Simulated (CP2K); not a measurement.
**AM1 run of Si4H10 (SMILES [SiH3][SiH]([SiH3])[SiH3])**

What is the vertical singlet–triplet gap of Si4H10 at AM1? 

Program for the calculation: CP2K 2026.2.

9 further runs of the same task are left out: 4 that didn't finish, 5 set aside as unsound or not needed.

**1. The system as given**

Si4H10: 14 atoms, total charge 0, spin state singlet. SMILES: `[SiH3][SiH]([SiH3])[SiH3]`. The shape is that of a PBE0-D4/def2-TZVP optimisation.

Bond lengths: Si1–Si2 2.337 Å, Si2–Si3 2.337 Å, Si2–Si4 2.337 Å, Si1–H5 1.488 Å, Si1–H6 1.488 Å, Si1–H7 1.488 Å, Si2–H8 1.492 Å, Si3–H9 1.488 Å, Si3–H10 1.488 Å, Si3–H11 1.488 Å, Si4–H12 1.488 Å, Si4–H13 1.488 Å, Si4–H14 1.488 Å. Some angles: Si1–Si2–Si3 109.6°, Si1–Si2–Si4 109.6°, Si3–Si2–Si4 109.6°, Si1–Si2–H8 109.3°, Si3–Si2–H8 109.3°, Si4–Si2–H8 109.3°, Si2–Si1–H5 110.8°, Si2–Si1–H6 110.8°, Si2–Si1–H7 109.2°, Si2–Si3–H9 109.2°.

**2. The energy at AM1**

molecule.xyz

```xyz
14

Si    -1.586600     0.449770    -1.468220
Si    -0.437700    -0.033320     0.509060
Si     1.124000     1.651140     0.941090
Si     0.660040    -2.085920     0.297480
H     -2.588800    -0.607930    -1.768740
H     -2.287510     1.758070    -1.365710
H     -0.615640     0.517850    -2.593590
H     -1.409520    -0.107160     1.639330
H      2.091010     1.722300    -0.187470
H      1.875310     1.366450     2.193260
H      0.452630     2.971990     1.075490
H      1.404530    -2.417500     1.542160
H      1.628750    -2.008150    -0.829180
H     -0.310500    -3.177580     0.015050
```

mol.inp

```
&GLOBAL
  PROJECT mol
  RUN_TYPE ENERGY
  PRINT_LEVEL MEDIUM
&END

&FORCE_EVAL
  METHOD QUICKSTEP
  &DFT
    &QS
      METHOD AM1
      EPS_DEFAULT 1.0E-10
      &SE
        &COULOMB
          CUTOFF [angstrom] 50
          RC_RANGE [angstrom] 0
        &END
        &EXCHANGE
          CUTOFF [angstrom] 50
          RC_RANGE [angstrom] 0
        &END
      &END
    &END
    &POISSON
      PERIODIC NONE
      POISSON_SOLVER ANALYTIC
    &END
    &SCF
      SCF_GUESS ATOMIC
      EPS_SCF 1.0E-06
      MAX_SCF 100
      ADDED_MOS 2
      &DIAGONALIZATION
        ALGORITHM STANDARD
      &END
      &MIXING
        METHOD DIRECT_P_MIXING
        ALPHA 0.4
      &END
    &END
    &PRINT
      &MOMENTS
        PERIODIC F
        REFERENCE COM
        MAX_MOMENT 1
      &END
      &MO ON
        ENERGIES T
        OCCUPATION_NUMBERS T
        NDIGITS 6
        &EACH
          QS_SCF 0
        &END
        ADD_LAST NUMERIC
      &END
      &HIRSHFELD OFF
      &END
    &END
  &END
  &SUBSYS
    &CELL
      ABC 12.7 14.1 12.8
      PERIODIC NONE
    &END
    &TOPOLOGY
      COORD_FILE_NAME molecule.xyz
      COORD_FILE_FORMAT XYZ
      &CENTER_COORDINATES
      &END
    &END
  &END
&END
```

On the command line:

```console
$ OMP_NUM_THREADS=1 cp2k.psmp mol.inp > mol.out
```

Standard output:

```text
CP2K| version string:                                       CP2K version 2026.2
[...]
 GLOBAL| Method name                                                        CP2K
[...]
 GLOBAL| Run type                                                         ENERGY
[...]
                             - Atoms:                                         14
[...]
                             - Spherical basis functions:                     26
[...]
 Number of electrons:                                                         26
[...]
     1 P_Mix/Diag. 0.40E+00    0.0     0.76256287       -12.6741167677 -1.27E+01
[...]
    17 DIIS/Diag.  0.89E-07    0.0     0.00000051       -17.2847040582 -7.29E-12
  *** SCF run converged in    17 steps ***
  Core-core repulsion energy [eV]:                           1318.99428181005283
  Core Hamiltonian energy [eV]:                              -644.81173799057933
  Two-electron integral energy [eV]:                        -2289.04652158927865
  Electronic energy [eV]:                                   -1789.33499878521889
  Total energy [eV]:                                         -470.34071697516583
  Atomic reference energy [eV]:                               471.36574134516172
  Heat of formation [kcal/mol]:                                23.63762538595664
[...]
 SE_DIPOLE| Moment [Debye]         -0.03853638      -0.00300091       0.04483248
 SE_DIPOLE| Derivative [a.u.]       0.00000000       0.00000000       0.00000000
 ENERGY| Total FORCE_EVAL ( QS ) energy [hartree]            -17.284704058218715
[...]
```

Run time: 2.1 s. Hardware: 1 thread of Intel Xeon at 2.70GHz, shared host; peak memory 0.19 GiB.

**3. The triplet, same level**

molecule.xyz is that of step 2.

job.inp

```
&GLOBAL
 PROJECT_NAME job
 RUN_TYPE ENERGY
 PRINT_LEVEL MEDIUM
&END GLOBAL
&FORCE_EVAL
 METHOD QUICKSTEP
 &DFT
  CHARGE 0
  MULTIPLICITY 3
  LSD T
  &QS
   METHOD AM1
   EPS_DEFAULT 1.0E-10
   &SE
    &COULOMB
     CUTOFF [angstrom] 50
     RC_RANGE [angstrom] 0
    &END COULOMB
    &EXCHANGE
     CUTOFF [angstrom] 50
     RC_RANGE [angstrom] 0
    &END EXCHANGE
   &END SE
  &END QS
  &POISSON
   PERIODIC NONE
   POISSON_SOLVER ANALYTIC
  &END POISSON
  ! SCF settings
  &SCF
   SCF_GUESS ATOMIC
   EPS_SCF 1.0E-06
   MAX_SCF 100
   ADDED_MOS 2
   &DIAGONALIZATION
    ALGORITHM STANDARD
   &END DIAGONALIZATION
   &MIXING
    METHOD DIRECT_P_MIXING
    ALPHA 0.4
   &END MIXING
  &END SCF
  &PRINT
   &MOMENTS
    PERIODIC F
    REFERENCE COM
    MAX_MOMENT 1
   &END MOMENTS
   &MO ON
    ENERGIES T
    OCCUPATION_NUMBERS T
    NDIGITS 6
    &EACH
     QS_SCF 0
    &END EACH
    ADD_LAST NUMERIC
   &END MO
   &HIRSHFELD OFF
   &END HIRSHFELD
  &END PRINT
 &END DFT
 &SUBSYS
  ! box in angstrom
  &CELL
   ABC [angstrom] 12.7 14.1 12.8
   PERIODIC NONE
  &END CELL
  &TOPOLOGY
   COORD_FILE_NAME molecule.xyz
   COORD_FILE_FORMAT XYZ
   &CENTER_COORDINATES
   &END CENTER_COORDINATES
  &END TOPOLOGY
 &END SUBSYS
&END FORCE_EVAL
```

On the command line:

```console
$ OMP_NUM_THREADS=1 cp2k.psmp -i job.inp -o job.out
```

Standard output:

```text
CP2K| version string:                                       CP2K version 2026.2
[...]
 GLOBAL| Method name                                                        CP2K
[...]
 GLOBAL| Run type                                                         ENERGY
[...]
                             - Atoms:                                         14
[...]
                             - Spherical basis functions:                     26
[...]
 Number of electrons:                                                         14
[...]
     1 P_Mix/Diag. 0.40E+00    0.0     0.38878666       -12.6741167677 -1.27E+01
[...]
    27 DIIS/Diag.  0.32E-06    0.0     0.00000048       -17.2002433471 -7.31E-12
  *** SCF run converged in    27 steps ***
  Core-core repulsion energy [eV]:                           1318.99428181005283
  Core Hamiltonian energy [eV]:                              -642.85830936835077
  Two-electron integral energy [eV]:                        -2288.35679317389258
  Electronic energy [eV]:                                   -1787.03670595529707
  Total energy [eV]:                                         -468.04242414524435
  Atomic reference energy [eV]:                               471.36574134516172
  Heat of formation [kcal/mol]:                                76.63752132124337
[...]
 SE_DIPOLE| Moment [Debye]         -0.33922184       0.12192797      -0.46327099
 SE_DIPOLE| Derivative [a.u.]       0.00000000       0.00000000       0.00000000
 ENERGY| Total FORCE_EVAL ( QS ) energy [hartree]            -17.200243347141438
[...]
```

It took 2.4 s on 1 thread of Intel Xeon at 2.70GHz, shared host; peak memory 0.19 GiB.

**4. Outcome**

At AM1:

```
                                        quantity          value
                           singlet: total energy   -17.28470 Eh
                          singlet: dipole moment         0.06 D
                            singlet: HOMO energy      -10.55 eV
                            singlet: LUMO energy       -1.16 eV
                          singlet: HOMO–LUMO gap        9.38 eV
                      singlet: heat of formation  23.6 kcal/mol
                           triplet: total energy   -17.20024 Eh
                          triplet: dipole moment         0.59 D
     triplet: HOMO energy (highest over α and β)       -8.82 eV
      triplet: LUMO energy (lowest over α and β)       -3.41 eV
                      triplet: heat of formation  76.6 kcal/mol
vertical energy of the triplet above the singlet       2.298 eV
```

In words: At this shape the triplet lies 2.30 eV (222 kJ/mol) above the singlet.
